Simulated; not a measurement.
# Si24H8O3 slab: relaxing the atoms and phonons, part 2 of 2

The task, for Si24H8O3 slab: 2 runs in a chain (relaxing the atoms and phonons).

DFT r2SCAN, scalar-relativistic, plane waves, PAW. Earlier steps stand in the parts before.

### 3 Phonons

It takes the final geometry of step 2.

Contents of input.yaml:

```yaml
crystal:
  lattice:
    - [7.6805938572, 0.0, 0.0]
    - [3.8402969286, 6.6515893965, 0.0]
    - [0.0, 0.0, 24.0550759519]
  atoms:
    - { symbol: H, position: [0.0001610084, -7.91297e-05, 0.7459901425] }
    - { symbol: H, position: [-0.00078199, 0.4638368002, 0.7055230422] }
    - { symbol: H, position: [0.5368274935, -0.0008090853, 0.7055252991] }
    - { symbol: H, position: [0.4638897711, 0.536906046, 0.7055273763] }
    - { symbol: Si, position: [5.08242e-05, -4.89464e-05, 0.6850859473] }
    - { symbol: Si, position: [-0.0031333188, 0.4528245591, 0.6434780981] }
    - { symbol: Si, position: [0.5502618467, -0.0031524257, 0.6434812096] }
    - { symbol: Si, position: [0.4528604677, 0.5502513529, 0.6434819461] }
    - { symbol: Si, position: [0.221203608, 0.134734393, 0.6148593862] }
    - { symbol: Si, position: [0.1347469459, 0.6440212686, 0.6148774232] }
    - { symbol: Si, position: [0.644066642, 0.2211663552, 0.6148840586] }
    - { symbol: Si, position: [0.6666661319, 0.6666444954, 0.6119230805] }
    - { symbol: Si, position: [0.1754891166, 0.1535603022, 0.5171003771] }
    - { symbol: Si, position: [0.1535426876, 0.6709743087, 0.5171127097] }
    - { symbol: Si, position: [0.6709800144, 0.1754753527, 0.5171166247] }
    - { symbol: Si, position: [0.6666687756, 0.6666663662, 0.514934226] }
    - { symbol: Si, position: [0.3333455446, 0.3333401455, 0.4852584583] }
    - { symbol: Si, position: [0.3330677455, 0.8252162621, 0.4831626962] }
    - { symbol: Si, position: [0.8417141632, 0.3330679478, 0.4831618142] }
    - { symbol: Si, position: [0.8252167907, 0.8417189557, 0.4831620255] }
    - { symbol: Si, position: [0.3333333333, 0.3333333333, 0.3859433804] }
    - { symbol: Si, position: [0.3333333333, 0.8333333333, 0.3859433804] }
    - { symbol: Si, position: [0.8333333333, 0.3333333333, 0.3859433804] }
    - { symbol: Si, position: [0.8333333333, 0.8333333333, 0.3859433804] }
    - { symbol: Si, position: [0.0, 0.0, 0.3533557748] }
    - { symbol: Si, position: [0.0, 0.5, 0.3533557748] }
    - { symbol: Si, position: [0.5, 0.0, 0.3533557748] }
    - { symbol: Si, position: [0.5, 0.5, 0.3533557748] }
    - { symbol: H, position: [0.0, 0.0, 0.2909988733] }
    - { symbol: H, position: [0.0, 0.5, 0.2909988733] }
    - { symbol: H, position: [0.5, 0.0, 0.2909988733] }
    - { symbol: H, position: [0.5, 0.5, 0.2909988733] }
    - { symbol: O, position: [0.2041737531, -0.0282855345, 0.6578764] }
    - { symbol: O, position: [-0.0282075361, -0.1759906003, 0.6579234243] }
    - { symbol: O, position: [-0.1759494699, 0.2041292914, 0.6579309319] }
scf:
  occupations: { method: gaussian, width: 0.02 }
output:
  stress: false
hamiltonian:
  xc: r2scan
kpoints:
  mp_grid: { grid: [4, 4, 1] }
phonons:
  supercell: [1, 1, 1]
  displaced_sites: [0, 4]
  amplitude: 0.01
```

Started as:

```bash
dft run input.yaml --threads 4 --pin off --max-ram 10240MiB --backend cpu --events-out ev --progress --plain --runs-dir out
```

Log:

```text
Warning: RAYON_NUM_THREADS=4 ignored (pool sized by the plan → 4); use --threads N
Engine: dft, x86_64-unknown-linux-gnu
Pseudopotentials: kind: paw
Pseudopotential: H, paw, valence charge 1, recommended cutoff 500 eV (meta_gga), H.paw
Pseudopotential: Si, paw, valence charge 4, recommended cutoff 500 eV (meta_gga), Si.paw
Pseudopotential: O, paw, valence charge 6, recommended cutoff 500 eV (meta_gga), O.paw
Functional definition: r2SCAN
  parameter k0 = 0.174
  parameter k1 = 0.065
  parameter a1 = 4.9479
  exchange = r2scan_x(k0 = k0, k1 = k1, a1 = a1)
  correlation = r2scan_c
Crystal: 35 atoms, lattice volume = 1228.929 Å³
Basis set: ecut = 500 eV, 31017 PW (Γ), exchange–correlation on 300×300×900 points (125 copies of the dense FFT grid, shifted against one another)
Bands: 96, of which v1, the nominal top of the filled ones, is band 61 counted from 1 (60 counted from 0)
Symmetry: 1 space group operations
k-points: 10 of 16 (time reversal used)
Non-local potential: H, projectors of the file, l = 0: 2, l = 1: 1
Non-local potential: Si, projectors of the file, l = 0: 2, l = 1: 2, l = 2: 2
Non-local potential: O, projectors of the file, l = 0: 2, l = 1: 2, l = 2: 1
PAW form: soft (Blöchl's): semilocal exchange-correlation on the pseudo side does not see the compensation charge
PAW frozen core: Si, regenerated for the run's functional (the file was generated under x = pbe(κ = 0.804, μ = 0.2195149727645171), c = pbe(β = 0.06672455060314922))
PAW frozen core: O, regenerated for the run's functional (the file was generated under x = pbe(κ = 0.804, μ = 0.2195149727645171), c = pbe(β = 0.06672455060314922))
PAW one-centre angular grid: H, 302 points (default); XC on 160 Gauss nodes
PAW one-centre angular grid: Si, 302 points (default); XC on 160 Gauss nodes
PAW one-centre angular grid: O, 302 points (default); XC on 160 Gauss nodes
Initial density: superposition of atomic densities (neutral atoms: chi_scale 0, normalization atom), corrected by the library's trained network
Initial wavefunctions: pseudopotential atomic-orbital guess
Functional: x = r2scan, c = r2scan; τ floored in thin density (d = 2e-4 eV/Å³)
SCF iter   1: F=—  HF=-17172.000035 eV  |F-HF|=—  |Δ(HF+E_count)|=         —  Δρ=3.82e-3  dr2=6.12e-1  dr2_τ=5.84e-1  ethr=1.77e-3  ⟨swp⟩=8.3  Hψ=5497  notcnv=0  defer=132
preconditioner: auto → Resta (q_TF=auto, 1.857 Å⁻¹)  ε∞=2.5  [insulator: Δε(μ)=1.395 eV  Ē_g=9.249 eV  σ=0.020 eV  W_gap=1.00  n_scr=134 (ndim 8)  ℏωp=11.4 eV  f_vac=0.507  D(μ)=0.00/eV (n_scr^D=0)  ε∞_Penn≈2.5  vacuum switching on, ρ_ref=6.2e-3 e/Å³]
SCF iter   2: F=—  HF=-17172.123433 eV  |F-HF|=—  |Δ(HF+E_count)|=   1.23e-1  Δρ=2.13e-3  dr2=6.65e-2  dr2_τ=2.65e-3  ethr=5.02e-4  ⟨swp⟩=3.3  Hψ=1829  notcnv=0  defer=295
SCF iter   3: F=—  HF=-17172.120128 eV  |F-HF|=—  |Δ(HF+E_count)|=   3.30e-3  Δρ=1.17e-3  dr2=1.23e-2  dr2_τ=2.74e-4  ethr=5.45e-5  ⟨swp⟩=3.0  Hψ=1005  notcnv=0  defer=295
SCF iter   4: F=—  HF=-17172.122135 eV  |F-HF|=—  |Δ(HF+E_count)|=   2.01e-3  Δρ=2.51e-4  dr2=1.42e-3  dr2_τ=1.59e-5  ethr=1.01e-5  ⟨swp⟩=2.3  Hψ=1122  notcnv=0  defer=295
SCF iter   5: F=—  HF=-17172.122298 eV  |F-HF|=—  |Δ(HF+E_count)|=   1.63e-4  Δρ=6.76e-5  dr2=4.38e-4  dr2_τ=1.97e-6  ethr=1.16e-6  ⟨swp⟩=2.0  Hψ=1140  notcnv=0  defer=295
SCF iter   6: F=—  HF=-17172.122280 eV  |F-HF|=—  |Δ(HF+E_count)|=   1.80e-5  Δρ=2.87e-5  dr2=1.29e-5  dr2_τ=3.15e-7  ethr=3.59e-7  ⟨swp⟩=2.0  Hψ=829  notcnv=0  defer=295
SCF iter   7: F=—  HF=-17172.122297 eV  |F-HF|=—  |Δ(HF+E_count)|=   1.68e-5  Δρ=7.97e-6  dr2=1.39e-6  dr2_τ=2.07e-8  ethr=1.06e-8  ⟨swp⟩=2.0  Hψ=1237  notcnv=0  defer=295
SCF iter   8: F=—  HF=-17172.122001 eV  |F-HF|=—  |Δ(HF+E_count)|=   2.96e-4  Δρ=3.12e-6  dr2=1.29e-7  dr2_τ=1.08e-8  ethr=1.14e-9  ⟨swp⟩=2.0  Hψ=1557  notcnv=0  defer=295
SCF iter   9: F=—  HF=-17172.122001 eV  |F-HF|=—  |Δ(HF+E_count)|=   2.09e-7  Δρ=1.35e-6  dr2=2.42e-8  dr2_τ=2.27e-9  ethr=1.06e-10  ⟨swp⟩=2.0  Hψ=1275  notcnv=0  defer=295
SCF iter  10: F=—  HF=-17172.122001 eV  |F-HF|=—  |Δ(HF+E_count)|=   1.82e-8  Δρ=4.02e-7  dr2=1.70e-9  dr2_τ=1.86e-10  ethr=1.98e-11  ⟨swp⟩=2.0  Hψ=1270  notcnv=0  defer=295
[... 1 line left out ...]
SCF 1 converged in 11 iterations: F = -17172.122001 eV  dr2 = 3.00e-10
Initial density: handed on by an earlier stage of this run
Initial wavefunctions: those handed on with the density
[... 2 lines left out ...]
preconditioner: auto → Resta (q_TF=auto, 1.857 Å⁻¹)  ε∞=2.5  [insulator: Δε(μ)=1.394 eV  Ē_g=9.269 eV  σ=0.020 eV  W_gap=1.00  n_scr=134 (ndim 8)  ℏωp=11.4 eV  f_vac=0.507  D(μ)=0.00/eV (n_scr^D=0)  ε∞_Penn≈2.5  vacuum switching on, ρ_ref=6.2e-3 e/Å³]
[... 1 line left out ...]
SCF 2 converged in 2 iterations: F = -17172.122001 eV  dr2 = 5.26e-11
[... 10 lines left out ...]
SCF 3 converged in 9 iterations: F = -17172.119752 eV  dr2 = 1.24e-11
[... 7 lines left out ...]
SCF 4 converged in 6 iterations: F = -17172.119817 eV  dr2 = 3.34e-11
[... 10 lines left out ...]
SCF 5 converged in 9 iterations: F = -17172.119776 eV  dr2 = 1.20e-11
[... 7 lines left out ...]
SCF 6 converged in 6 iterations: F = -17172.119793 eV  dr2 = 3.30e-11
[... 2 lines left out ...]
preconditioner: auto → Resta (q_TF=auto, 1.857 Å⁻¹)  ε∞=2.5  [insulator: Δε(μ)=1.394 eV  Ē_g=9.265 eV  σ=0.020 eV  W_gap=1.00  n_scr=134 (ndim 8)  ℏωp=11.4 eV  f_vac=0.507  D(μ)=0.00/eV (n_scr^D=0)  ε∞_Penn≈2.5  vacuum switching on, ρ_ref=6.2e-3 e/Å³]
[... 8 lines left out ...]
SCF 7 converged in 9 iterations: F = -17172.119644 eV  dr2 = 4.87e-11
[... 2 lines left out ...]
preconditioner: auto → Resta (q_TF=auto, 1.857 Å⁻¹)  ε∞=2.5  [insulator: Δε(μ)=1.394 eV  Ē_g=9.272 eV  σ=0.020 eV  W_gap=1.00  n_scr=134 (ndim 8)  ℏωp=11.4 eV  f_vac=0.507  D(μ)=0.00/eV (n_scr^D=0)  ε∞_Penn≈2.5  vacuum switching on, ρ_ref=6.2e-3 e/Å³]
[... 5 lines left out ...]
SCF 8 converged in 6 iterations: F = -17172.119672 eV  dr2 = 4.14e-12
[... 9 lines left out ...]
SCF 9 converged in 8 iterations: F = -17172.121889 eV  dr2 = 8.94e-12
[... 6 lines left out ...]
SCF 10 converged in 5 iterations: F = -17172.121887 eV  dr2 = 4.62e-11
[... 9 lines left out ...]
SCF 11 converged in 8 iterations: F = -17172.121890 eV  dr2 = 8.98e-12
[... 6 lines left out ...]
SCF 12 converged in 5 iterations: F = -17172.121886 eV  dr2 = 4.03e-11
[... 2 lines left out ...]
preconditioner: auto → Resta (q_TF=auto, 1.857 Å⁻¹)  ε∞=2.5  [insulator: Δε(μ)=1.394 eV  Ē_g=9.267 eV  σ=0.020 eV  W_gap=1.00  n_scr=134 (ndim 8)  ℏωp=11.4 eV  f_vac=0.507  D(μ)=0.00/eV (n_scr^D=0)  ε∞_Penn≈2.5  vacuum switching on, ρ_ref=6.2e-3 e/Å³]
[... 3 lines left out ...]
SCF iter   5: F=—  HF=-17172.121048 eV  |F-HF|=—  |Δ(HF+E_count)|=   1.48e-7  Δρ=8.55e-7  dr2=6.02e-8  dr2_τ=2.89e-10  ethr=2.20e-10  ⟨swp⟩=2.0  Hψ=1153  notcnv=0  defer=259
SCF iter   6: F=—  HF=-17172.121048 eV  |F-HF|=—  |Δ(HF+E_count)|=   2.10e-8  Δρ=4.91e-7  dr2=3.75e-9  dr2_τ=1.81e-10  ethr=4.94e-11  ⟨swp⟩=2.0  Hψ=1037  notcnv=0  defer=259
SCF iter   7: F=—  HF=-17172.121049 eV  |F-HF|=—  |Δ(HF+E_count)|=   8.53e-9  Δρ=1.29e-7  dr2=3.31e-10  dr2_τ=1.20e-11  ethr=3.08e-12  ⟨swp⟩=2.0  Hψ=1273  notcnv=0  defer=259
SCF iter   8: F=-17172.121049 eV  HF=-17172.121049 eV  |F-HF|=2.84e-10  |Δ(HF+E_count)|=   1.66e-9  Δρ=4.79e-8  dr2=5.72e-11  dr2_τ=1.97e-12  ethr=1.00e-12  ⟨swp⟩=5.3  Hψ=3400  notcnv=0
SCF 13 converged in 8 iterations: F = -17172.121049 eV  dr2 = 5.72e-11
iter 1 solved again at ethr=1.70e-10 eV; its pass at ethr=3.10e-3 eV (dr2=2.07e-7 eV) is discarded
SCF iter   1: F=—  HF=-17172.121034 eV  |F-HF|=—  |Δ(HF+E_count)|=         —  Δρ=6.48e-6  dr2=1.33e-7  dr2_τ=3.47e-8  ethr=1.70e-10  ⟨swp⟩=3.0  Hψ=3640  notcnv=0  defer=208
SCF iter   2: F=—  HF=-17172.121023 eV  |F-HF|=—  |Δ(HF+E_count)|=   1.09e-5  Δρ=3.28e-6  dr2=3.03e-8  dr2_τ=9.25e-9  ethr=1.09e-10  ⟨swp⟩=3.0  Hψ=1830  notcnv=0  defer=208
SCF iter   3: F=—  HF=-17172.121023 eV  |F-HF|=—  |Δ(HF+E_count)|=   1.21e-7  Δρ=4.58e-7  dr2=1.96e-9  dr2_τ=2.66e-10  ethr=2.48e-11  ⟨swp⟩=4.0  Hψ=2037  notcnv=0  defer=208
SCF iter   4: F=—  HF=-17172.121023 eV  |F-HF|=—  |Δ(HF+E_count)|=   1.57e-7  Δρ=1.38e-7  dr2=2.19e-10  dr2_τ=2.47e-11  ethr=1.60e-12  ⟨swp⟩=3.0  Hψ=1836  notcnv=0  defer=208
SCF iter   5: F=-17172.121023 eV  HF=-17172.121023 eV  |F-HF|=1.96e-10  |Δ(HF+E_count)|=   7.87e-9  Δρ=4.54e-8  dr2=2.53e-11  dr2_τ=9.34e-13  ethr=1.00e-12  ⟨swp⟩=6.0  Hψ=3730  notcnv=0
SCF 14 converged in 5 iterations: F = -17172.121023 eV  dr2 = 2.53e-11
SCF converged after 2 iterations
Free energy (F): -17172.122001 eV
Harris-Foulkes:  -17172.122001 eV  (|F-HF|=2.66e-10)
Internal energy: -17172.122001 eV  (E = F + TS)
E sigma→0 (E₀):  -17172.122001 eV
Fermi energy:    0.293838 eV
--- Per-component energies (eV) ---
  E_band       = -781.217158
  E_kinetic    = 1632.268529
  E_local      = -36601.025544  (includes V_loc(G=0)·N_el)
  E_nonlocal   = 756.423756
  E_hartree    = 17578.916868
  E_xc         = -1533.105269
  E_vxc        = -1620.873302  (∫ρ·V_xc dr)
  E_paw        = -12956.098605  (= ΣΔE_a)
  E_vpaw       = -180.673990  (= ΣTr[D̂ρ^β])
  E_aug_tail   = -0.000357  (compensation charges beyond the density's cutoff)
  E_vtau       = 74.830391  (kinetic-family band-sum trace: ∫τ·v_τ [+ j·A + Jᵃ·Aᵃ] dr)
  E_ewald      = 13952.428834
  E_core_change = -1.930214  (= ΣΔE_core)
  E_smearing   = -0.000000  (= −TS)
  E_closure    = 0.000000  (closes the sum)
  Σ components = -17172.122001   (vs F -17172.122001, Δ=0.00e0)
--- Forces (eV/Å), atoms counted from 1 ---
  atom   1  H      0.00010611     0.00021087    -0.00015211
  atom   2  H     -0.00029332    -0.00031062    -0.00083181
  atom   3  H      0.00068008    -0.00002148    -0.00102108
  atom   4  H     -0.00021840     0.00046776    -0.00092432
  atom   5  Si    -0.00108436    -0.00005648     0.00023620
  atom   6  Si     0.00038522    -0.00061495     0.00027298
  atom   7  Si     0.00026576     0.00077794     0.00021721
  atom   8  Si    -0.00087900    -0.00097644    -0.00029900
  atom   9  Si    -0.00005303    -0.00049411     0.00075250
  atom  10  Si     0.00001879     0.00066183     0.00082731
  atom  11  Si     0.00047211     0.00055801     0.00124278
  atom  12  Si    -0.00003318     0.00002808    -0.00033209
  atom  13  Si    -0.00010380     0.00034919    -0.00004174
  atom  14  Si     0.00058902    -0.00055185    -0.00000027
  atom  15  Si    -0.00052881    -0.00011681    -0.00034399
  atom  16  Si    -0.00009414    -0.00003138    -0.00025376
  atom  17  Si     0.00011349     0.00008642     0.00009802
  atom  18  Si    -0.00010911    -0.00002812    -0.00025249
  atom  19  Si     0.00008729    -0.00008656    -0.00004751
  atom  20  Si    -0.00011361     0.00001634     0.00007593
  atom  21  Si     0.00041859     0.00012814     0.09365273
  atom  22  Si    -0.10764695    -0.10027925    -0.27475784
  atom  23  Si     0.14016872    -0.04313477    -0.27491940
  atom  24  Si    -0.03286164     0.14325666    -0.27487838
  atom  25  Si     0.00002456     0.00000971     0.04205427
  atom  26  Si    -0.06177819    -0.02668489     0.10098884
  atom  27  Si     0.05400810    -0.04014089     0.10089765
  atom  28  Si     0.00771312     0.06682205     0.10061091
  atom  29  H     -0.00000089    -0.00000477     0.09319319
  atom  30  H      0.03747126     0.02341850     0.09773805
  atom  31  H     -0.03904261     0.02072898     0.09772482
  atom  32  H      0.00159937    -0.04414660     0.09768969
  atom  33  O      0.00017926     0.00074262     0.00022506
  atom  34  O     -0.00001546    -0.00032904     0.00010791
  atom  35  O      0.00055546    -0.00025426     0.00045543
  max |Σ_I F_I| component: 5.74e-6 eV/Å
--- Band table (eV; the first three rows and the last of 10) ---
  k-point 0: bands = ["-22.9790", "-21.8445", "-21.8440", "-12.4129", "-11.7932", "-10.9387", "-10.4337", "-10.4332", "-10.0716", "-9.8956", "-9.8956", "-9.7617", "-9.2616", "-9.1370", "-9.1370", "-8.3472", "-8.3470", "-8.3109", "-7.8796", "-7.8795", "-7.5965", "-7.3138", "-7.1601", "-7.1189", "-7.1189", "-6.6986", "-6.4350", "-6.4346", "-5.8314", "-5.1558", "-5.1554", "-5.0180", "-4.9428", "-4.9423", "-4.6397", "-4.3070", "-4.3070", "-4.2670", "-4.0224", "-4.0223", "-3.8191", "-3.3307", "-2.9169", "-2.9168", "-2.8355", "-2.7167", "-2.7166", "-2.3948", "-2.1679", "-2.0601", "-2.0600", "-1.7735", "-1.7735", "-1.7223", "-1.4031", "-1.1749", "-1.1748", "-0.9028", "-0.9025", "-0.4033", "-0.4033", "0.9908", "1.1895", "1.1897", "1.3376", "1.7413", "1.8145", "1.8148", "1.9849", "2.0756", "2.0757", "2.0829", "2.4027", "2.6169", "2.6171", "2.9566", "3.0396", "3.0397", "3.4700", "3.4703", "3.5871", "3.5871", "3.7012", "3.8739", "4.0680", "4.0681", "4.2208", "4.2724", "4.2727", "4.4857", "4.7808", "4.8940", "4.8945", "5.1609", "5.2860", "5.4564"]
  k-point 1: bands = ["-22.9774", "-21.8462", "-21.8451", "-12.2272", "-11.6216", "-10.9163", "-10.7744", "-10.4830", "-10.3994", "-10.1966", "-9.9411", "-9.8384", "-9.4812", "-9.1432", "-9.0477", "-8.4530", "-8.3435", "-8.0802", "-7.8303", "-7.5826", "-7.4526", "-7.1592", "-6.8716", "-6.8117", "-6.6984", "-6.4590", "-6.3506", "-6.0994", "-5.8196", "-5.4394", "-5.1517", "-5.0085", "-4.8465", "-4.7706", "-4.6109", "-4.2913", "-4.2608", "-4.2525", "-4.0711", "-3.9408", "-3.7756", "-3.4852", "-3.3626", "-3.2183", "-3.0202", "-2.8933", "-2.7449", "-2.6074", "-2.5652", "-2.4150", "-2.2846", "-2.1389", "-2.0297", "-1.8255", "-1.7166", "-1.5651", "-1.5125", "-1.3991", "-1.2776", "-1.0823", "-0.6444", "1.1612", "1.5241", "1.8507", "1.9583", "2.1861", "2.2900", "2.3137", "2.4333", "2.4822", "2.6360", "2.8012", "2.9844", "3.0627", "3.1004", "3.2619", "3.3221", "3.3910", "3.4508", "3.6015", "3.7700", "3.8439", "3.9030", "4.0128", "4.1126", "4.3522", "4.4107", "4.4856", "4.5684", "4.6865", "4.7272", "4.8933", "5.0445", "5.1890", "5.2685", "5.4152"]
  k-point 2: bands = ["-22.9758", "-21.8483", "-21.8458", "-11.7066", "-11.6754", "-11.1965", "-11.0513", "-10.5849", "-10.3307", "-10.2869", "-10.0941", "-9.9551", "-9.8496", "-9.1089", "-8.9460", "-8.6324", "-8.3123", "-7.8850", "-7.7210", "-7.3996", "-7.0821", "-6.9710", "-6.8143", "-6.5079", "-6.3670", "-6.2773", "-6.1894", "-5.9279", "-5.7315", "-5.1447", "-5.0357", "-4.8488", "-4.7828", "-4.5705", "-4.5046", "-4.4822", "-4.3402", "-4.3031", "-3.9802", "-3.9499", "-3.7476", "-3.6679", "-3.6431", "-3.5429", "-3.3468", "-3.3092", "-3.1292", "-3.0492", "-2.9799", "-2.9689", "-2.6220", "-2.3119", "-2.1362", "-2.1054", "-1.8861", "-1.7749", "-1.6146", "-1.4375", "-1.3521", "-1.2220", "-0.9654", "1.4701", "1.6034", "1.9181", "2.0437", "2.3270", "2.4229", "2.4994", "2.5313", "2.6966", "3.0640", "3.1065", "3.3902", "3.5391", "3.6040", "3.6931", "3.8128", "4.1118", "4.1557", "4.2880", "4.3696", "4.4001", "4.5329", "4.6590", "4.7803", "4.8639", "4.9596", "5.0074", "5.0511", "5.1468", "5.1891", "5.2281", "5.2911", "5.4660", "5.4901", "5.5507"]
  k-point 9: bands = ["-22.9758", "-21.8484", "-21.8456", "-11.7066", "-11.6754", "-11.1964", "-11.0513", "-10.5849", "-10.3309", "-10.2869", "-10.0941", "-9.9551", "-9.8498", "-9.1090", "-8.9461", "-8.6321", "-8.3120", "-7.8851", "-7.7211", "-7.3994", "-7.0821", "-6.9709", "-6.8143", "-6.5078", "-6.3668", "-6.2776", "-6.1897", "-5.9283", "-5.7314", "-5.1443", "-5.0357", "-4.8488", "-4.7829", "-4.5704", "-4.5045", "-4.4822", "-4.3403", "-4.3031", "-3.9803", "-3.9500", "-3.7476", "-3.6680", "-3.6432", "-3.5429", "-3.3468", "-3.3089", "-3.1292", "-3.0492", "-2.9799", "-2.9689", "-2.6220", "-2.3120", "-2.1362", "-2.1054", "-1.8862", "-1.7749", "-1.6142", "-1.4374", "-1.3522", "-1.2219", "-0.9655", "1.4699", "1.6034", "1.9180", "2.0435", "2.3271", "2.4228", "2.4993", "2.5312", "2.6966", "3.0642", "3.1067", "3.3902", "3.5394", "3.6040", "3.6933", "3.8124", "4.1119", "4.1554", "4.2880", "4.3697", "4.4002", "4.5327", "4.6592", "4.7805", "4.8640", "4.9595", "5.0075", "5.0510", "5.1468", "5.1891", "5.2283", "5.2910", "5.4663", "5.4900", "5.5508"]
--- Phonons: 12 displaced members + reference (amplitude 0.01 Å, Σ member SCF iterations 84) ---
  symmetry images taken by strict's conditions (phonons.symmetry_images: auto; settled by no image being taken that strict refuses)
  force constants formed among 2 of 35 sites (H 0, Si 4); the other 33 at rest. The modes move the named sites alone.
  the frequencies, the zero-point energy and the sums are of the block with the acoustic sum rule laid on its rows. Row sums over every site: 2.1e-4 eV/Å² at the most
  transpose residual: 3.2e-3 eV/Å²
  largest component of a force at the reference: 1.1e-3 eV/Å on a named site, 2.7e-1 eV/Å on a site at rest
  frequencies among the named sites at Γ of the cell (cm⁻¹): 524.52 609.14 609.21 818.04 818.08 2321.37
  unstable modes among the named sites: 0
  frequencies as built, with no sum rule (cm⁻¹): 524.51 609.14 609.21 818.04 818.07 2321.38
  zero-point energy: 0.353377 eV/cell   skipped modes (ω ≤ 0): 0
  not written: the harmonic force-constant file, the file of eigenvectors (these modes' are written with the force constants), the density of states and the dispersion, which are of every site
```

It took 13 min on 4 threads of AMD EPYC 7R43 (Zen 3), shared host; peak memory 7.1 GiB.

### 4 Summary of results

The summary covers parts 1 to 2.

| step | energy (eV) | gap on the mesh (eV) | time |
| --- | --- | --- | --- |
| 2 | -17172.122 | 1.39 | 21 min |

| quantity | value |
| --- | --- |
| local modes (step 3) | 525, 609, 609, 818, 818, 2321 cm⁻¹ |

**Reading.** The modes of step 3 move 2 of the 35 atoms alone, the rest held, so they are local, harmonic estimates and the soft ones are least sound.

The gaps are Kohn-Sham values of a semilocal functional, not quasiparticle or optical gaps. Such gaps usually fall short of the measured ones.
